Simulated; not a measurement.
# YCrO4 (zircon): the structure under pressure, part 2 of 3

Aim: for YCrO4 (zircon), follow the structure under pressure.

DFT PBE, scalar-relativistic, plane waves, PAW. Earlier steps stand in the parts before.

### Step 3. Cell and atoms relaxed at 4 GPa

It takes the final geometry of step 2.

input.yaml

```yaml
crystal:
  lattice:
    - [-3.5865790463, 3.5865790463, 3.136302606]
    - [3.5865790463, -3.5865790463, 3.136302606]
    - [3.5865790463, 3.5865790463, -3.136302606]
  atoms:
    - { symbol: "Y", position: [0.875, 0.125, 0.75] }
    - { symbol: "Y", position: [0.125, 0.875, 0.25] }
    - { symbol: Cr, position: [0.625, 0.375, 0.25], spin: 1.0 }
    - { symbol: Cr, position: [0.375, 0.625, 0.75], spin: 1.0 }
    - { symbol: O, position: [0.6340970553, 0.2013267103, 0.432770345] }
    - { symbol: O, position: [0.3659029447, 0.7986732897, 0.567229655] }
    - { symbol: O, position: [0.2013267103, 0.2685563653, 0.567229655] }
    - { symbol: O, position: [0.7986732897, 0.7314436347, 0.432770345] }
    - { symbol: O, position: [0.2685563653, 0.2013267103, 0.067229655] }
    - { symbol: O, position: [0.7314436347, 0.7986732897, 0.932770345] }
    - { symbol: O, position: [0.2013267103, 0.6340970553, 0.932770345] }
    - { symbol: O, position: [0.7986732897, 0.3659029447, 0.067229655] }
magnetization:
  spin_polarized: true
scf:
  occupations: { method: gaussian, width: 0.02 }
output:
  forces: true
  stress: true
  eigenvalues: true
  populations: true
hamiltonian:
  xc: pbe
basis:
  ecutwfc: 520
kpoints:
  mp_grid: { grid: [4, 4, 4] }
relax:
  f_tol: 0.005
  max_steps: 60
  cell: { stress_tol: 0.03, p_target: 4 }
```

On the command line:

```
$ dft run input.yaml --threads 4 --pin off --max-ram 10240MiB --backend cpu --events-out ev --progress --plain --runs-dir out
```

The log of the run:

```text
Warning: RAYON_NUM_THREADS=4 ignored (pool sized by the plan → 4); use --threads N
Engine: dft, x86_64-unknown-linux-gnu
Pseudopotentials: kind: paw
Pseudopotential: Y, paw, valence charge 11, recommended cutoff 420 eV (normal), Y.paw
Pseudopotential: Cr, paw, valence charge 14, recommended cutoff 420 eV (normal), Cr.paw
Pseudopotential: O, paw, valence charge 6, recommended cutoff 420 eV (normal), O.paw
Functional definition: PBE
  parameter kappa = 0.804
  parameter beta = 0.06672455060314922
  exchange = pbe_x(kappa = kappa, mu = beta*pi^2/3)
  correlation = pbe_c(beta = beta)
Crystal: 12 atoms, lattice volume = 161.376 Å³
Basis set: ecut = 520 eV, 4343 PW (Γ), exchange–correlation on 90×90×90 points (8 copies of the dense FFT grid, shifted against one another)
Bands: 62, of which v1, the nominal top of the filled ones, is band 49 counted from 1 (48 counted from 0)
Symmetry: 16 space group operations
Space group: I41/amd (ITA 141), of the structure as read, at distance tolerance 5.4e-5 Å
Magnetic group: BNS 141.551 (UNI 1211), of the structure as read, at distance tolerance 5.4e-5 Å
k-points: 13 of 64
Non-local potential: Y, projectors of the file, l = 0: 3, l = 1: 2, l = 2: 2, l = 3: 1
Non-local potential: Cr, projectors of the file, l = 0: 3, l = 1: 2, l = 2: 3, l = 3: 1
Non-local potential: O, projectors of the file, l = 0: 2, l = 1: 2, l = 2: 1
PAW form: soft (Blöchl's): semilocal exchange-correlation on the pseudo side does not see the compensation charge
PAW one-centre angular grid: Y, 590 points (default); XC on 64 Gauss nodes
PAW one-centre angular grid: Cr, 590 points (default); XC on 64 Gauss nodes
PAW one-centre angular grid: O, 110 points (default); XC on 64 Gauss nodes
Initial density: superposition of atomic densities (chi_scale 0.1, normalization cell, long waves kept (reshape's long-wave potential 0.00 eV rms))
Starting moments: Σ|m| = 2 μB on 2 of 12 sites
Initial wavefunctions: pseudopotential atomic-orbital guess
Functional: x = pbe(κ = 0.804, μ = 0.2195149727645171), c = pbe(β = 0.06672455060314922)
SCF iter   1: F=—  HF=-19009.008581 eV  |F-HF|=—  |Δ(HF+E_count)|=         —  Δρ=4.44e-2 (↑3.97e-2 ↓4.44e-2)  dr2=1.34e1  dr2_m=1.45e-1  M=1.969 μB ∫|m|=2.109 μB  β_m=0.30  ethr=3.10e-3  ⟨swp⟩=5.2  Hψ=5378  notcnv=0  defer=7
Mixer restart at iter 1: flushing history
preconditioner: auto → Kerker (q_TF=auto, 2.511 Å⁻¹)  [metal: Δε(μ)=0.003 eV  Ē_g=13.214 eV  σ=0.020 eV  W_gap=0.08  n_scr=46 (ndim 8)  ℏωp=25.8 eV  f_vac=0.000  D(μ)=22.51/eV (n_scr^D=348)]
spin=Collinear: Kerker preconditioning applied to the charge; magnetization (m = ρ↑ − ρ↓) channel mixes plain (no charge-response kernel on spin).
SCF iter   2: F=—  HF=-19005.630592 eV  |F-HF|=—  |Δ(HF+E_count)|=    3.38e0  Δρ=2.41e-2 (↑2.21e-2 ↓2.41e-2)  dr2=3.96e0  dr2_m=1.05e-1  M=1.977 μB ∫|m|=2.147 μB  β_m=0.42  ethr=3.10e-3  ⟨swp⟩=3.2  Hψ=3540  notcnv=0  defer=178
SCF iter   3: F=—  HF=-19004.321648 eV  |F-HF|=—  |Δ(HF+E_count)|=    1.31e0  Δρ=1.26e-2 (↑1.26e-2 ↓1.07e-2)  dr2=9.50e-1  dr2_m=2.88e-2  M=2.000 μB ∫|m|=2.202 μB  β_m=0.68  ethr=3.10e-3  ⟨swp⟩=2.0  Hψ=1930  notcnv=0  defer=173
SCF iter   4: F=—  HF=-19004.320905 eV  |F-HF|=—  |Δ(HF+E_count)|=   7.43e-4  Δρ=3.81e-3 (↑3.81e-3 ↓3.66e-3)  dr2=1.52e-1  dr2_m=8.10e-4  M=2.000 μB ∫|m|=2.229 μB  β_m=0.84  ethr=9.70e-4  ⟨swp⟩=2.2  Hψ=2916  notcnv=0  defer=167
SCF iter   5: F=—  HF=-19004.323194 eV  |F-HF|=—  |Δ(HF+E_count)|=         —  Δρ=2.00e-3 (↑2.00e-3 ↓1.85e-3)  dr2=2.86e-2  dr2_m=2.46e-4  M=2.000 μB ∫|m|=2.224 μB  β_m=0.84  ethr=1.56e-4  ⟨swp⟩=2.5  Hψ=2565  notcnv=0  defer=156
Mixer restart at iter 5: flushing history
SCF iter   6: F=—  HF=-19004.326407 eV  |F-HF|=—  |Δ(HF+E_count)|=   3.21e-3  Δρ=1.29e-3 (↑1.29e-3 ↓1.14e-3)  dr2=1.23e-2  dr2_m=4.57e-5  M=2.000 μB ∫|m|=2.221 μB  β_m=0.87  ethr=2.92e-5  ⟨swp⟩=2.2  Hψ=2697  notcnv=0  defer=161
SCF iter   7: F=—  HF=-19004.328642 eV  |F-HF|=—  |Δ(HF+E_count)|=   2.23e-3  Δρ=6.15e-4 (↑6.15e-4 ↓5.22e-4)  dr2=4.13e-3  dr2_m=1.51e-5  M=2.000 μB ∫|m|=2.223 μB  β_m=0.93  ethr=1.25e-5  ⟨swp⟩=2.0  Hψ=3013  notcnv=0  defer=161
SCF iter   8: F=—  HF=-19004.330005 eV  |F-HF|=—  |Δ(HF+E_count)|=   1.36e-3  Δρ=5.58e-4 (↑5.58e-4 ↓4.77e-4)  dr2=1.93e-3  dr2_m=4.79e-6  M=2.000 μB ∫|m|=2.221 μB  β_m=0.80  ethr=4.21e-6  ⟨swp⟩=2.0  Hψ=3011  notcnv=0  defer=161
SCF iter   9: F=—  HF=-19004.329874 eV  |F-HF|=—  |Δ(HF+E_count)|=   1.31e-4  Δρ=3.59e-4 (↑3.59e-4 ↓3.34e-4)  dr2=7.30e-4  dr2_m=3.19e-6  M=2.000 μB ∫|m|=2.222 μB  β_m=0.90  ethr=1.97e-6  ⟨swp⟩=2.0  Hψ=3011  notcnv=0  defer=161
SCF iter  10: F=—  HF=-19004.329982 eV  |F-HF|=—  |Δ(HF+E_count)|=   1.08e-4  Δρ=1.31e-4 (↑1.31e-4 ↓1.14e-4)  dr2=1.06e-4  dr2_m=1.81e-7  M=2.000 μB ∫|m|=2.221 μB  β_m=0.89  ethr=7.45e-7  ⟨swp⟩=2.3  Hψ=2033  notcnv=0  defer=161
SCF iter  11: F=—  HF=-19004.329971 eV  |F-HF|=—  |Δ(HF+E_count)|=   1.12e-5  Δρ=1.33e-5 (↑1.33e-5 ↓1.15e-5)  dr2=1.13e-6  dr2_m=1.77e-8  M=2.000 μB ∫|m|=2.221 μB  β_m=0.95  ethr=1.08e-7  ⟨swp⟩=2.1  Hψ=2257  notcnv=0  defer=161
SCF iter  12: F=—  HF=-19004.330004 eV  |F-HF|=—  |Δ(HF+E_count)|=   3.27e-5  Δρ=3.22e-6 (↑3.22e-6 ↓2.11e-6)  dr2=3.33e-8  dr2_m=2.50e-9  M=2.000 μB ∫|m|=2.221 μB  β_m=0.97  ethr=1.16e-9  ⟨swp⟩=2.0  Hψ=2822  notcnv=0  defer=161
SCF iter  13: F=-19004.330004 eV  HF=-19004.330004 eV  |F-HF|=1.55e-8  |Δ(HF+E_count)|=   5.52e-8  Δρ=1.97e-6 (↑1.97e-6 ↓1.87e-6)  dr2=3.06e-8  dr2_m=9.12e-12  M=2.000 μB ∫|m|=2.221 μB  ethr=3.40e-11  ⟨swp⟩=9.6  Hψ=6312  notcnv=0
SCF 1 converged in 13 iterations: F = -19004.330004 eV  dr2 = 3.06e-8
relax step   1: F+E_penalty+E_count = -19004.33000366 eV  Δ(F+E_penalty+E_count) = +0.000e0 eV  max|allowed force component| = 7.937e-5 eV/Å  Δτ_max = 0.0000 Å  P = +0.000 GPa  Ω = 161.376 Å³  (13 SCF iters, dr2 threshold 1.00e-7 eV, accepted)
[... from here on, the SCF cycles and remarks between the steps are left out ...]
relax step   2: F+E_penalty+E_count = -19004.20051250 eV  Δ(F+E_penalty+E_count) = +1.295e-1 eV  max|allowed force component| = 2.227e-1 eV/Å  Δτ_max = 0.0198 Å  P = +5.339 GPa  Ω = 154.635 Å³  energy of the carried Pulay correction = +1.263e-3 eV  (11 SCF iters, dr2 threshold 1.20e-6 eV, accepted)
relax step   3: F+E_penalty+E_count = -19004.27768268 eV  Δ(F+E_penalty+E_count) = -7.717e-2 eV  max|allowed force component| = 3.333e-2 eV/Å  Δτ_max = 0.0109 Å  P = +3.798 GPa  Ω = 156.788 Å³  energy of the carried Pulay correction = +8.476e-4 eV  (9 SCF iters, dr2 threshold 1.20e-6 eV, accepted)
relax step   4: F+E_penalty+E_count = -19004.27412246 eV  Δ(F+E_penalty+E_count) = +3.560e-3 eV  max|allowed force component| = 1.373e-2 eV/Å  Δτ_max = 0.0014 Å  P = +3.974 GPa  Ω = 156.628 Å³  energy of the carried Pulay correction = +8.768e-4 eV  (8 SCF iters, dr2 threshold 1.37e-7 eV, accepted)
relax step   5: F+E_penalty+E_count = -19004.27229399 eV  Δ(F+E_penalty+E_count) = +1.828e-3 eV  max|allowed force component| = 8.023e-3 eV/Å  Δτ_max = 0.0019 Å  P = +4.040 GPa  Ω = 156.548 Å³  energy of the carried Pulay correction = +8.914e-4 eV  (8 SCF iters, dr2 threshold 1.18e-8 eV, accepted)
relax step   6: F+E_penalty+E_count = -19004.27285964 eV  Δ(F+E_penalty+E_count) = -5.657e-4 eV  max|allowed force component| = 5.726e-4 eV/Å  Δτ_max = 0.0007 Å  P = +3.998 GPa  Ω = 156.570 Å³  energy of the carried Pulay correction = +8.873e-4 eV  (9 SCF iters, dr2 threshold 4.81e-9 eV, accepted)
relax step   7: F+E_penalty+E_count = -19004.27188364 eV  Δ(F+E_penalty+E_count) = +9.760e-4 eV  max|allowed force component| = 2.438e-4 eV/Å  Δτ_max = 0.0000 Å  P = +4.004 GPa  Ω = 156.570 Å³  stress off target by 4.61e-3 GPa  SCF on the basis re-selected at this cell (its energy is not comparable with the rows above)  (11 SCF iters)
basis re-selected at this cell: Δ(F+E_penalty+E_count) = +9.760e-4 eV, ΔP = +0.006 GPa vs the last step (what re-selecting the basis moved, of the pressure what is left beyond the Pulay correction that the steps carried, after the strain that the cell walked since its last selection, with what the two solves' SCF thresholds leave and, on support functions, any second-order correction that the steps lacked; it is no measure of the basis error at this ecutwfc). This SCF's stress stands 4.61e-3 GPa from its target on what of the cell is left free (relax.cell.stress_tol is 3.00e-2 GPa) and its largest allowed force component is 2.44e-4 eV/Å (relax.f_tol is 5.00e-3 eV/Å): within both
an SCF from antiferromagnetic starting moments (0.00, 0.00, -2.00, 2.00, 0.00, 0.00, 0.00, 0.00, 0.00, 0.00, 0.00, 0.00 Bohr magnetons, atom by atom) was not made, so that it is not known whether that order lies lower: the deck asks for what bars it, or types moments that do (magnetization.spin_polarized, in the input reference, names some of the keys), or the run goes by scf.lower_state_search: light, the default, which as a rule tries one only behind a close that has lost an order of both signs, or on which an open d or half-filled 4f shell of a PAW file has lost a moment that was set nearer to Hund's than to what is left; or, under a Hubbard U, one that names an f shell that the input leaves bare beside given moments, or a larger moment for a shell of low spin that is given one. standard, with a start from the atoms, tries one behind each close (in a relaxation, ahead of its steps or at their end). To set out from that order, type those moments (crystal.atoms[].spin; where shells were raised to Hund's moment, beside crystal.symmetry.detect: false) under scf.lower_state_search: light. The bands of the close that named these starting moments, or of the one ahead of a search that led to it (under cold or Methfessel-Paxton smearing those of the Gaussian ahead of it) read a cost of +68.23 meV for the turn to them, carried on from a small turn (+68.23 by the pairs of d shells alone)
SCF converged after 11 iterations
Magnetization: 2.0000 μB (50.0000 up, 48.0000 down)
Absolute magnetization: 2.2223 μB (∫|ρ↑−ρ↓|, with the PAW one-centre terms)
Spin contamination: 0.0316 ħ² per cell (⟨S²⟩ above its minimum at these occupations)
Per-site moments (μB) at R_I (Å): [(0.011478593133426591, 0.9435779492077705), (0.011478593133426656, 0.9435779492077703), (0.7362816092855538, 0.6999741501309508), (0.7362816092855536, 0.6999741501309508), (0.0014451313101545753, 0.699974150130951), (0.0014451313101544543, 0.6999741501309508), (0.001445131310154402, 0.6999741501309512), (0.0014451313101544218, 0.6999741501309509), (0.0014451313101545046, 0.6999741501309509), (0.0014451313101544372, 0.6999741501309508), (0.0014451313101545018, 0.6999741501309509), (0.0014451313101543665, 0.6999741501309508)]
Free energy (F): -19004.271884 eV
Harris-Foulkes:  -19004.271884 eV  (|F-HF|=2.91e-11)
Internal energy: -19004.269327 eV  (E = F + TS)
E sigma→0 (E₀):  -19004.270605 eV
Entropy (-TS):   -0.002557 eV (-0.213 meV/atom)
Fermi energy:    8.898909 eV
--- Per-component energies (eV) ---
  E_band       = -922.883743
  E_kinetic    = 2690.483320
  E_local      = -8383.796638  (includes V_loc(G=0)·N_el)
  E_nonlocal   = 639.356230
  E_hartree    = 3251.013727
  E_xc         = -1216.239439
  E_vxc        = -1507.157282  (∫ρ·V_xc dr)
  E_paw        = -9301.178627  (= ΣΔE_a)
  E_vpaw       = -863.803745  (= ΣTr[D̂ρ^β])
  E_aug_tail   = 0.006679  (compensation charges beyond the density's cutoff)
  E_ewald      = -6683.914579
  E_smearing   = -0.002557  (= −TS)
  E_closure    = 0.000000  (closes the sum)
  Σ components = -19004.271884   (vs F -19004.271884, Δ=0.00e0)
--- Forces (eV/Å), atoms counted from 1 ---
  atom   1  Y      0.00000000     0.00000000     0.00000000
  atom   2  Y     -0.00000000    -0.00000000     0.00000000
  atom   3  Cr    -0.00000000     0.00000000     0.00000000
  atom   4  Cr     0.00000000    -0.00000000     0.00000000
  atom   5  O      0.00000000    -0.00024383     0.00018518
  atom   6  O      0.00000000     0.00024383    -0.00018518
  atom   7  O      0.00024383     0.00000000     0.00018518
  atom   8  O     -0.00024383    -0.00000000    -0.00018518
  atom   9  O     -0.00000000     0.00024383     0.00018518
  atom  10  O     -0.00000000    -0.00024383    -0.00018518
  atom  11  O     -0.00024383    -0.00000000     0.00018518
  atom  12  O      0.00024383     0.00000000    -0.00018518
  max |Σ_I F_I| component: 9.87e-18 eV/Å
--- Stress (GPa, compression-positive) ---
        4.004609       0.000000       0.000000
        0.000000       4.004609       0.000000
        0.000000       0.000000       4.002009
  P = ⅓ Tr σ = 4.0037 GPa (40.037 kbar)
--- Band table (eV; the first three rows and the last of 26) ---
  k-point 0 ↑: bands = ["-65.1929", "-65.1927", "-36.6371", "-36.6369", "-36.5741", "-36.5741", "-36.5715", "-36.5715", "-33.1865", "-33.1595", "-13.7429", "-13.7429", "-13.5749", "-13.4046", "-13.2805", "-13.2805", "-10.5885", "-9.9255", "-9.5701", "-9.5224", "-9.5224", "-9.2191", "-9.1250", "-9.1250", "2.0044", "2.3596", "2.5329", "2.6180", "2.8895", "2.8895", "3.1658", "3.3720", "3.3720", "3.4882", "3.4882", "3.6494", "3.7347", "4.1759", "4.3019", "4.6665", "5.0692", "5.0692", "5.8890", "5.8890", "5.9295", "5.9522", "5.9522", "6.3753", "8.0780", "8.6505", "8.9982", "9.1605", "9.6865", "10.7193", "10.9418", "10.9418", "11.3444", "11.3444", "12.9557", "13.6302", "13.7600", "13.7600"]
[... 3 lines left out ...]
--- Relaxed structure (6 steps of the walk, 6 accepted, 1 SCFs on fresh bases) ---
  F+E_penalty+E_count = -19004.27188364 eV   max|allowed force component| = 2.438e-4 eV/Å   (the final SCF, on the basis selected at the relaxed cell)
  cell:  # Å, volume = 156.5696 Å³
    - [-3.543475235811086, 3.543475235811086, 3.1173723895898084]
    - [3.543475235811086, -3.543475235811086, 3.1173723895898084]
    - [3.543475235811086, 3.543475235811086, -3.1173723895898084]
  atoms:
    - { symbol: Y, position: [0.875, 0.12500000000000003, 0.75] }
    - { symbol: Y, position: [0.12499999999999994, 0.875, 0.25] }
    - { symbol: Cr, position: [0.6249999999999999, 0.375, 0.24999999999999997] }
    - { symbol: Cr, position: [0.3750000000000001, 0.625, 0.75] }
    - { symbol: O, position: [0.6354732049683507, 0.2012049645339909, 0.4342682404343598] }
    - { symbol: O, position: [0.3645267950316494, 0.7987950354660092, 0.5657317595656403] }
    - { symbol: O, position: [0.20120496453399092, 0.2669367240996311, 0.5657317595656401] }
    - { symbol: O, position: [0.798795035466009, 0.7330632759003688, 0.4342682404343597] }
    - { symbol: O, position: [0.2669367240996311, 0.20120496453399087, 0.06573175956564026] }
    - { symbol: O, position: [0.7330632759003688, 0.7987950354660092, 0.9342682404343596] }
    - { symbol: O, position: [0.20120496453399095, 0.6354732049683506, 0.9342682404343596] }
    - { symbol: O, position: [0.7987950354660089, 0.36452679503164936, 0.06573175956564026] }
--- Löwdin populations: 12 sites ---
  site symbol       q [e]    m [muB]
     0      Y      9.8436     0.0581
     1      Y      9.8436     0.0581
     2     Cr     12.6775     0.8606
     3     Cr     12.6775     0.8606
     4      O      6.5675     0.0119
     5      O      6.5675     0.0119
     6      O      6.5675     0.0119
     7      O      6.5675     0.0119
     8      O      6.5675     0.0119
     9      O      6.5675     0.0119
    10      O      6.5675     0.0119
    11      O      6.5675     0.0119
  spilling = 0.004261 (of n_electrons = 98.000000)
```

It took 47 s on 4 threads of Intel Xeon Platinum 8259CL at 2.50GHz (Skylake/Cascade Lake), shared host; peak memory 0.96 GiB.

Relaxation path:

| step | E - E(step 1) (eV/cell) | largest force component (eV/Å) | pressure (GPa) | volume (Å³) |
| --- | --- | --- | --- | --- |
| 1 | 0.0000 | 0.0001 | 0.00 | 161.38 |
| 2 | 0.1295 | 0.2227 | 5.34 | 154.64 |
| 3 | 0.0523 | 0.0333 | 3.80 | 156.79 |
| 4 | 0.0559 | 0.0137 | 3.97 | 156.63 |
| 5 | 0.0577 | 0.0080 | 4.04 | 156.55 |
| 6 | 0.0571 | 0.0006 | 4.00 | 156.57 |
| 7 | 0.0581 | 0.0002 | 4.00 | 156.57 |

Step 1 is the start. Step 7 repeats the geometry before it on a plane-wave basis chosen anew for that cell, so its energy need not be comparable with the rows above.

Lengths and angles in the start's conventional setting:

«Before» is this run's own start.

|  | before | after | change |
| --- | --- | --- | --- |
| a (Å) | 7.173 | 7.087 | -1.2 % |
| b (Å) | 7.173 | 7.087 | -1.2 % |
| c (Å) | 6.273 | 6.235 | -0.6 % |
| volume (Å³/atom) | 13.45 | 13.05 | -3.0 % |
| shortest distance (Å) | 1.705 | 1.697 | -0.4 % |
| space group (0.01 Å) | I4_1/amd | I4_1/amd | same |

Forces and stress were held to the start's 16 operations: a distortion of lower symmetry was not tested.

Site by site:

| atom | moment in the atom's sphere (μB) | Löwdin electrons |
| --- | --- | --- |
| Y1 | 0.01 | 9.84 |
| Y2 | 0.01 | 9.84 |
| Cr3 | 0.74 | 12.68 |
| Cr4 | 0.74 | 12.68 |
| O5 | 0.00 | 6.57 |
| O6 | 0.00 | 6.57 |
| O7 | 0.00 | 6.57 |
| O8 | 0.00 | 6.57 |
| O9 | 0.00 | 6.57 |
| O10 | 0.00 | 6.57 |
| O11 | 0.00 | 6.57 |
| O12 | 0.00 | 6.57 |

The Löwdin counts miss 0.42 of the 98 electrons, which the atomic orbitals do not span, so they are no charges.

(Continued in part 3 of 3.)
